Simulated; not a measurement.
# Ga16BiP15: levels at named points, part 3 of 4

Aim: the band edges of Ga16BiP15 at several levels of theory, all at one geometry, and what each level costs.

DFT PBEsol, scalar-relativistic, plane waves, PAW. Earlier steps stand in the parts before. Steps at another level of theory say so in their titles or inputs.

## Step 6: The run at PBEsol

input.yaml

```yaml
crystal:
  lattice:
    - [-5.4896122363, 5.4896122363, -5.4896122363]
    - [5.4896122363, 5.4896122363, 5.4896122363]
    - [5.4896122363, -5.4896122363, -5.4896122363]
  atoms:
    - { symbol: Ga, position: [0.25, -0.025102853, 0.75] }
    - { symbol: Ga, position: [-0.025102853, 0.25, 0.75] }
    - { symbol: Ga, position: [0.4959988169, -0.0022905666, 0.4977094334] }
    - { symbol: Ga, position: [0.7482893835, 0.5022905666, 0.75] }
    - { symbol: Ga, position: [0.25, 0.25, 0.474897147] }
    - { symbol: Ga, position: [0.5022905666, 0.7482893835, 0.75] }
    - { symbol: Ga, position: [-0.0022905666, 0.4959988169, 0.4977094334] }
    - { symbol: Ga, position: [0.7517106165, 0.0040011831, 0.2517106165] }
    - { symbol: Ga, position: [0.5022905666, 0.25, 0.2482893835] }
    - { symbol: Ga, position: [0.7517106165, 0.7517106165, 0.5040011831] }
    - { symbol: Ga, position: [-0.0022905666, -0.0022905666, -0.0040011831] }
    - { symbol: Ga, position: [0.25, 0.5022905666, 0.2482893835] }
    - { symbol: Ga, position: [0.0040011831, 0.7517106165, 0.2517106165] }
    - { symbol: Ga, position: [0.7482893835, 0.25, 0.0022905666] }
    - { symbol: Ga, position: [0.525102853, 0.525102853, 0.025102853] }
    - { symbol: Ga, position: [0.25, 0.7482893835, 0.0022905666] }
    - { symbol: Bi, position: [0.25, 0.25, 0.75] }
    - { symbol: P, position: [-0.0036578123, 0.5033786458, 0.75] }
    - { symbol: P, position: [0.5033786458, 0.25, 0.4963421877] }
    - { symbol: P, position: [0.75, 0.75, 0.75] }
    - { symbol: P, position: [0.25, 0.5033786458, 0.4963421877] }
    - { symbol: P, position: [0.5033786458, -0.0036578123, 0.75] }
    - { symbol: P, position: [-0.0033786458, 0.7429635419, 0.4966213542] }
    - { symbol: P, position: [0.75, 0.25, 0.25] }
    - { symbol: P, position: [0.5036578123, 0.5036578123, 0.2570364581] }
    - { symbol: P, position: [0.7429635419, -0.0033786458, 0.4966213542] }
    - { symbol: P, position: [-0.0036578123, 0.25, 0.0033786458] }
    - { symbol: P, position: [0.25, 0.75, 0.25] }
    - { symbol: P, position: [-0.0033786458, -0.0033786458, 0.2429635419] }
    - { symbol: P, position: [0.7570364581, 0.5036578123, 0.0036578123] }
    - { symbol: P, position: [0.5036578123, 0.7570364581, 0.0036578123] }
    - { symbol: P, position: [0.25, -0.0036578123, 0.0033786458] }
basis:
  ecutwfc: 420
kpoints:
  mp_grid: { grid: [4, 4, 4] }
  band_path: { path: [[0.0, 0.0, 0.0], [0.05, 0.0, 0.0]], npoints: 1 }
hamiltonian:
  xc: pbesol
scf:
  occupations: { method: gaussian, width: 0.02 }
  n_extra_bands: 19
output:
  forces: true
  stress: true
  eigenvalues: true
  write_density: true
  write_potential: true
  elf: true
  volumetric_format: npy
```

Launch:

```bash
$ dft run input.yaml --threads 8 --pin off --max-ram 22528MiB --backend cpu --events-out ev --progress --plain --runs-dir out
```

Output:

```text
Warning: RAYON_NUM_THREADS=8 ignored (pool sized by the plan → 8); use --threads N
scf.n_extra_bands = 19 over 149 filled bands (N_el = 298.0): the run solves 168 bands
Engine: dft, x86_64-unknown-linux-gnu
Pseudopotentials: kind: paw
Pseudopotential: Ga, paw, valence charge 13, recommended cutoff 420 eV (normal), Ga.paw
Pseudopotential: Bi, paw, valence charge 15, recommended cutoff 420 eV (normal), Bi.paw
Pseudopotential: P, paw, valence charge 5, recommended cutoff 420 eV (normal), P.paw
Functional definition: PBEsol
  exchange = pbesol_x
  correlation = pbesol_c
Crystal: 32 atoms, lattice volume = 661.736 Å³
Basis set: ecut = 420 eV, 12887 PW (Γ), exchange–correlation on 128×128×128 points (8 copies of the dense FFT grid, shifted against one another)
Bands: 168, of which v1, the nominal top of the filled ones, is band 149 counted from 1 (148 counted from 0)
Symmetry: 24 space group operations
Space group: I-43m (ITA 217), of the structure as read, at distance tolerance 8.7e-5 Å
k-points: 8 of 64 (time reversal used)
Non-local potential: Ga, projectors of the file, l = 0: 2, l = 1: 2, l = 2: 3, l = 3: 1
Non-local potential: Bi, projectors of the file, l = 0: 2, l = 1: 2, l = 2: 2, l = 3: 2
Non-local potential: P, projectors of the file, l = 0: 2, l = 1: 2, l = 2: 2
PAW form: soft (Blöchl's): semilocal exchange-correlation on the pseudo side does not see the compensation charge
PAW frozen core: Ga, regenerated for the run's functional, and the local potential with it (the file was generated under x = pbe(κ = 0.804, μ = 0.2195149727645171), c = pbe(β = 0.06672455060314922))
PAW frozen core: Bi, regenerated for the run's functional, and the local potential with it (the file was generated under x = pbe(κ = 0.804, μ = 0.2195149727645171), c = pbe(β = 0.06672455060314922))
PAW frozen core: P, regenerated for the run's functional, and the local potential with it (the file was generated under x = pbe(κ = 0.804, μ = 0.2195149727645171), c = pbe(β = 0.06672455060314922))
PAW one-centre angular grid: Ga, 590 points (default); XC on 64 Gauss nodes
PAW one-centre angular grid: Bi, 590 points (default); XC on 64 Gauss nodes
PAW one-centre angular grid: P, 110 points (default); XC on 64 Gauss nodes
Initial density: superposition of atomic densities (neutral atoms: chi_scale 0, normalization atom), corrected by the library's trained network
Initial wavefunctions: pseudopotential atomic-orbital guess
Functional: x = pbesol(κ = 0.804, μ = 0.12345679012345678), c = pbesol(β = 0.046)
SCF iter   1: F=—  HF=-83245.307072 eV  |F-HF|=—  |Δ(HF+E_count)|=         —  Δρ=4.57e-3  dr2=2.00e-1  ethr=1.77e-3  ⟨swp⟩=8.2  Hψ=5635  notcnv=0  defer=2
preconditioner: auto → Resta (q_TF=auto, 2.389 Å⁻¹)  ε∞=4.4  [insulator: Δε(μ)=1.018 eV  Ē_g=13.476 eV  σ=0.020 eV  W_gap=1.00  n_scr=140 (ndim 8)  ℏωp=24.9 eV  f_vac=0.013  D(μ)=0.00/eV (n_scr^D=0)  ε∞_Penn≈4.4]
SCF iter   2: F=—  HF=-83245.257922 eV  |F-HF|=—  |Δ(HF+E_count)|=   4.92e-2  Δρ=2.05e-3  dr2=4.69e-2  ethr=6.71e-5  ⟨swp⟩=2.5  Hψ=2231  notcnv=0  defer=111
SCF iter   3: F=—  HF=-83245.249817 eV  |F-HF|=—  |Δ(HF+E_count)|=   8.11e-3  Δρ=6.04e-4  dr2=3.53e-3  ethr=1.57e-5  ⟨swp⟩=2.5  Hψ=1794  notcnv=0  defer=111
SCF iter   4: F=—  HF=-83245.249421 eV  |F-HF|=—  |Δ(HF+E_count)|=   3.96e-4  Δρ=3.30e-4  dr2=8.65e-4  ethr=1.18e-6  ⟨swp⟩=2.0  Hψ=2400  notcnv=0  defer=111
SCF iter   5: F=—  HF=-83245.249667 eV  |F-HF|=—  |Δ(HF+E_count)|=   2.47e-4  Δρ=8.51e-5  dr2=7.37e-5  ethr=2.90e-7  ⟨swp⟩=2.0  Hψ=2385  notcnv=0  defer=111
SCF iter   6: F=—  HF=-83245.249998 eV  |F-HF|=—  |Δ(HF+E_count)|=   3.31e-4  Δρ=2.42e-5  dr2=3.45e-6  ethr=2.47e-8  ⟨swp⟩=2.4  Hψ=2430  notcnv=0  defer=111
SCF iter   7: F=—  HF=-83245.250004 eV  |F-HF|=—  |Δ(HF+E_count)|=   5.37e-6  Δρ=5.18e-6  dr2=1.80e-7  ethr=1.16e-9  ⟨swp⟩=3.0  Hψ=2454  notcnv=0  defer=111
SCF iter   8: F=-83245.250004 eV  HF=-83245.250004 eV  |F-HF|=9.45e-8  |Δ(HF+E_count)|=   1.45e-7  Δρ=3.00e-6  dr2=4.52e-8  ethr=3.36e-11  ⟨swp⟩=18.2  Hψ=12038  notcnv=0
SCF 1 converged in 8 iterations: F = -83245.250004 eV  dr2 = 4.52e-8
NSCF: frozen V_eff on 2 k-points
SCF converged after 8 iterations
Free energy (F): -83245.250004 eV
Harris-Foulkes:  -83245.250004 eV  (|F-HF|=9.45e-8)
Internal energy: -83245.250004 eV  (E = F + TS)
E sigma→0 (E₀):  -83245.250004 eV
Fermi energy:    7.840042 eV
--- Per-component energies (eV) ---
  E_band       = -1064.782106
  E_kinetic    = 3212.719804
  E_local      = -36799.472972  (includes V_loc(G=0)·N_el)
  E_nonlocal   = 7885.738121
  E_hartree    = 16801.703291
  E_xc         = -2163.445910
  E_vxc        = -1987.099539  (∫ρ·V_xc dr)
  E_paw        = -50013.267419  (= ΣΔE_a)
  E_vpaw       = -6980.069420  (= ΣTr[D̂ρ^β])
  E_aug_tail   = -0.002144  (compensation charges beyond the density's cutoff)
  E_ewald      = -22183.811614
  E_core_change = 14.588838  (= ΣΔE_core)
  E_smearing   = -0.000000  (= −TS)
  E_closure    = -0.000000  (closes the sum)
  Σ components = -83245.250004   (vs F -83245.250004, Δ=0.00e0)
--- Forces (eV/Å), atoms counted from 1 ---
  atom   1  Ga    -0.00187879    -0.00187879    -0.00187879
  atom   2  Ga     0.00187879    -0.00187879     0.00187879
  atom   3  Ga    -0.00052858     0.00023791    -0.00023791
  atom   4  Ga    -0.00023791     0.00052858    -0.00023791
  atom   5  Ga    -0.00187879     0.00187879     0.00187879
  atom   6  Ga     0.00023791     0.00052858     0.00023791
  atom   7  Ga     0.00023791     0.00023791     0.00052858
  atom   8  Ga    -0.00023791    -0.00023791     0.00052858
  atom   9  Ga     0.00023791    -0.00023791    -0.00052858
  atom  10  Ga    -0.00023791    -0.00052858     0.00023791
  atom  11  Ga     0.00023791    -0.00052858    -0.00023791
  atom  12  Ga     0.00052858    -0.00023791    -0.00023791
  atom  13  Ga    -0.00052858    -0.00023791     0.00023791
  atom  14  Ga    -0.00023791     0.00023791    -0.00052858
  atom  15  Ga     0.00187879     0.00187879    -0.00187879
  atom  16  Ga     0.00052858     0.00023791     0.00023791
  atom  17  Bi    -0.00000000     0.00000000    -0.00000000
  atom  18  P     -0.00039615    -0.00023813    -0.00039615
  atom  19  P      0.00039615    -0.00039615     0.00023813
  atom  20  P     -0.00000000     0.00000000     0.00000000
  atom  21  P     -0.00023813    -0.00039615    -0.00039615
  atom  22  P      0.00039615    -0.00023813     0.00039615
  atom  23  P      0.00039615     0.00039615    -0.00023813
  atom  24  P     -0.00000000     0.00000000    -0.00000000
  atom  25  P     -0.00039615     0.00023813     0.00039615
  atom  26  P      0.00023813     0.00039615    -0.00039615
  atom  27  P     -0.00039615     0.00039615     0.00023813
  atom  28  P     -0.00000000     0.00000000    -0.00000000
  atom  29  P      0.00039615     0.00023813    -0.00039615
  atom  30  P      0.00023813    -0.00039615     0.00039615
  atom  31  P     -0.00039615    -0.00039615    -0.00023813
  atom  32  P     -0.00023813     0.00039615     0.00039615
  max |Σ_I F_I| component: 1.06e-16 eV/Å
--- Stress (GPa, compression-positive) ---
       -0.005226      -0.000000       0.000000
        0.000000      -0.005226       0.000000
        0.000000       0.000000      -0.005226
  P = ⅓ Tr σ = -0.0052 GPa (-0.052 kbar)
--- Band table (eV; the first three rows and the last of 8) ---
  k-point 0: bands = ["-14.4828", "-14.4828", "-14.4828", "-14.4250", "-14.4250", "-7.5593", "-7.5377", "-7.5377", "-7.5292", "-7.5292", "-7.5116", "-7.5116", "-7.5116", "-7.5002", "-7.5002", "-7.5002", "-7.4877", "-7.4877", "-7.4877", "-7.4338", "-7.4338", "-7.4338", "-7.4181", "-7.4167", "-7.4167", "-7.4167", "-7.4123", "-7.4123", "-7.4123", "-7.4113", "-7.4113", "-7.4086", "-7.4086", "-7.4086", "-7.4024", "-7.3971", "-7.3942", "-7.3942", "-7.3942", "-7.3922", "-7.3922", "-7.3922", "-7.3732", "-7.3732", "-7.3732", "-7.3520", "-7.3520", "-7.3495", "-7.3495", "-7.3495", "-7.3487", "-7.3486", "-7.3486", "-7.3486", "-7.3476", "-7.3476", "-7.3476", "-7.3447", "-7.3447", "-7.3447", "-7.3443", "-7.3443", "-7.3405", "-7.3304", "-7.3304", "-7.3304", "-7.3136", "-7.3136", "-7.3136", "-7.3077", "-7.3077", "-7.3077", "-7.3049", "-7.3049", "-7.3006", "-7.3006", "-7.3006", "-7.2446", "-7.2446", "-7.2446", "-7.2414", "-7.2414", "-7.2414", "-7.2408", "-7.2408", "-5.3574", "-3.5303", "-3.5303", "-3.5293", "-3.5293", "-3.5293", "-3.5174", "-3.5001", "-3.5001", "-3.5001", "-3.4181", "-3.4181", "-3.4181", "-2.4392", "-2.4075", "-2.4075", "0.3621", "0.3621", "0.3621", "1.5910", "1.5910", "1.5910", "1.6679", "1.6679", "1.6679", "1.6786", "1.6786", "1.7344", "1.8318", "1.8318", "1.8318", "3.5943", "3.5943", "3.6688", "3.6688", "3.6688", "3.7031", "3.7031", "3.7031", "3.7062", "3.9077", "3.9077", "3.9077", "4.4353", "4.4353", "4.4353", "4.5317", "4.5317", "4.5317", "5.7817", "5.7817", "5.7817", "5.8484", "5.8730", "5.8730", "5.8730", "5.9461", "5.9461", "6.3407", "6.3407", "6.3407", "7.3099", "7.3099", "7.3099", "8.3697", "8.7110", "8.7110", "8.7950", "8.8190", "8.8190", "8.8190", "10.0465", "10.0465", "10.0465", "10.0472", "10.0472", "10.0472", "10.2769", "10.3247", "10.3247", "10.3341", "10.3341", "10.3341"]
  k-point 1: bands = ["-14.4828", "-14.4828", "-14.4828", "-14.4250", "-14.4250", "-7.5550", "-7.5342", "-7.5338", "-7.5329", "-7.5322", "-7.5146", "-7.5136", "-7.5114", "-7.5030", "-7.5018", "-7.5003", "-7.4918", "-7.4884", "-7.4810", "-7.4430", "-7.4321", "-7.4303", "-7.4193", "-7.4185", "-7.4177", "-7.4161", "-7.4155", "-7.4132", "-7.4112", "-7.4096", "-7.4088", "-7.4075", "-7.4069", "-7.4056", "-7.3998", "-7.3977", "-7.3955", "-7.3945", "-7.3936", "-7.3922", "-7.3914", "-7.3913", "-7.3708", "-7.3708", "-7.3707", "-7.3566", "-7.3565", "-7.3559", "-7.3538", "-7.3516", "-7.3507", "-7.3495", "-7.3482", "-7.3479", "-7.3455", "-7.3454", "-7.3442", "-7.3436", "-7.3430", "-7.3425", "-7.3419", "-7.3413", "-7.3395", "-7.3320", "-7.3320", "-7.3313", "-7.3148", "-7.3144", "-7.3132", "-7.3079", "-7.3067", "-7.3066", "-7.3047", "-7.3040", "-7.3014", "-7.3009", "-7.3008", "-7.2448", "-7.2447", "-7.2445", "-7.2420", "-7.2417", "-7.2416", "-7.2402", "-7.2402", "-5.2231", "-4.2289", "-3.8173", "-3.8099", "-3.8028", "-3.7611", "-3.3968", "-3.3661", "-3.1310", "-3.1151", "-3.1101", "-3.0712", "-2.8148", "-2.6603", "-2.6356", "-2.3993", "0.4132", "0.6823", "0.6956", "0.9126", "0.9944", "1.0257", "1.0435", "1.1872", "1.5889", "1.6395", "1.8626", "1.9081", "1.9293", "2.0204", "2.8438", "3.1512", "3.6368", "3.6555", "3.7148", "3.7470", "3.8297", "3.8896", "3.9003", "4.3191", "4.3454", "4.3807", "4.4143", "4.4539", "4.4959", "4.4986", "4.6423", "4.7358", "4.7901", "5.2892", "5.3398", "5.3586", "5.4276", "5.5575", "5.6184", "5.6586", "5.9172", "5.9417", "6.0562", "6.2075", "6.4651", "6.5499", "6.9341", "7.2495", "8.7357", "8.9044", "8.9404", "9.2902", "9.3625", "9.4704", "9.6913", "9.7530", "10.0525", "10.0735", "10.0771", "10.1554", "10.2448", "10.2654", "10.3513", "10.4285", "10.4301", "10.7511", "10.9607"]
  k-point 2: bands = ["-14.4828", "-14.4828", "-14.4828", "-14.4250", "-14.4250", "-7.5470", "-7.5415", "-7.5350", "-7.5281", "-7.5252", "-7.5214", "-7.5154", "-7.5126", "-7.5053", "-7.5034", "-7.5008", "-7.4969", "-7.4893", "-7.4696", "-7.4562", "-7.4293", "-7.4242", "-7.4233", "-7.4223", "-7.4172", "-7.4166", "-7.4153", "-7.4152", "-7.4101", "-7.4064", "-7.4059", "-7.4056", "-7.4055", "-7.4017", "-7.4004", "-7.3983", "-7.3980", "-7.3949", "-7.3936", "-7.3932", "-7.3903", "-7.3903", "-7.3668", "-7.3662", "-7.3660", "-7.3629", "-7.3613", "-7.3613", "-7.3552", "-7.3526", "-7.3524", "-7.3502", "-7.3492", "-7.3489", "-7.3460", "-7.3441", "-7.3426", "-7.3420", "-7.3415", "-7.3414", "-7.3393", "-7.3371", "-7.3363", "-7.3358", "-7.3345", "-7.3331", "-7.3160", "-7.3159", "-7.3126", "-7.3080", "-7.3054", "-7.3044", "-7.3041", "-7.3040", "-7.3019", "-7.3014", "-7.3009", "-7.2450", "-7.2447", "-7.2444", "-7.2423", "-7.2420", "-7.2416", "-7.2399", "-7.2397", "-4.8411", "-4.8253", "-3.9261", "-3.9226", "-3.9098", "-3.8695", "-3.0903", "-3.0811", "-3.0706", "-3.0242", "-2.9251", "-2.9206", "-2.9042", "-2.8693", "-2.4545", "-2.4510", "0.5329", "0.5602", "0.6394", "0.6539", "0.7082", "0.8189", "1.2500", "1.2682", "1.2871", "1.3479", "1.8642", "1.8930", "1.9242", "2.0278", "3.1641", "3.2037", "3.8362", "3.8516", "3.9119", "3.9677", "4.0093", "4.0169", "4.0957", "4.2329", "4.2861", "4.3251", "4.5278", "4.6328", "4.6558", "4.7188", "4.7799", "4.9730", "5.1317", "5.1845", "5.2161", "5.2659", "5.3536", "5.4839", "5.5243", "5.5991", "5.6141", "5.6184", "5.6223", "5.7674", "6.1990", "6.3952", "6.7806", "7.1468", "9.0634", "9.2468", "9.5821", "9.5863", "9.6726", "9.7454", "9.8277", "9.8502", "9.8765", "9.9451", "10.0180", "10.1578", "10.3108", "10.3641", "10.4204", "10.4383", "10.5133", "10.5307", "10.5671"]
  k-point 7: bands = ["-14.4828", "-14.4828", "-14.4828", "-14.4250", "-14.4250", "-7.5421", "-7.5421", "-7.5385", "-7.5235", "-7.5195", "-7.5195", "-7.5195", "-7.5064", "-7.5064", "-7.5064", "-7.4926", "-7.4926", "-7.4926", "-7.4846", "-7.4846", "-7.4197", "-7.4197", "-7.4197", "-7.4171", "-7.4171", "-7.4117", "-7.4117", "-7.4117", "-7.4111", "-7.4111", "-7.4111", "-7.4079", "-7.4079", "-7.4079", "-7.3993", "-7.3954", "-7.3947", "-7.3947", "-7.3947", "-7.3918", "-7.3918", "-7.3918", "-7.3646", "-7.3646", "-7.3646", "-7.3629", "-7.3629", "-7.3629", "-7.3565", "-7.3564", "-7.3564", "-7.3474", "-7.3474", "-7.3474", "-7.3441", "-7.3441", "-7.3441", "-7.3413", "-7.3413", "-7.3393", "-7.3393", "-7.3393", "-7.3376", "-7.3344", "-7.3344", "-7.3344", "-7.3162", "-7.3162", "-7.3162", "-7.3078", "-7.3078", "-7.3008", "-7.3008", "-7.3008", "-7.3003", "-7.3003", "-7.3003", "-7.2447", "-7.2447", "-7.2447", "-7.2427", "-7.2427", "-7.2427", "-7.2391", "-7.2391", "-4.3635", "-4.3635", "-4.3194", "-4.3194", "-4.3194", "-4.2881", "-3.3444", "-3.2954", "-3.2954", "-3.2954", "-2.3469", "-2.3469", "-2.3247", "-2.3247", "-2.3247", "-2.3044", "0.3392", "0.4771", "0.4771", "0.4771", "0.5112", "0.5112", "0.5112", "0.6951", "0.6951", "0.6951", "3.3376", "3.3376", "3.3376", "3.4149", "3.4149", "3.4149", "3.4156", "3.4156", "3.4505", "3.5780", "3.5957", "3.5957", "3.5957", "3.8015", "3.8015", "3.8554", "3.8554", "3.8554", "5.3368", "5.3368", "5.3368", "5.3929", "5.3929", "5.3929", "5.4130", "5.4130", "5.4130", "5.5924", "5.5924", "5.5924", "5.8664", "5.8664", "5.9926", "5.9926", "5.9926", "6.5914", "6.5914", "6.5914", "8.5691", "8.5691", "8.5691", "8.7291", "9.1207", "9.1207", "9.1651", "9.3192", "9.3192", "9.3192", "10.5884", "10.5884", "10.5884", "10.6460", "10.7582", "10.7582", "11.5512", "11.5512", "11.5512"]
```

Wall time 24 s (8 threads of Intel Xeon Platinum 8259CL at 2.50GHz (Skylake/Cascade Lake), shared host); peak memory 3.5 GiB.

Levels at named points, in eV from the top of the last band filled by count:

```
 point  band 147  band 148  band 149  band 150  band 151  band 152
     Γ      0.00      0.00      0.00      1.06      1.40      1.40
near G     -0.07     -0.02      0.00      1.09      1.40      1.41
```

(Part 3 of 4 ends here.)
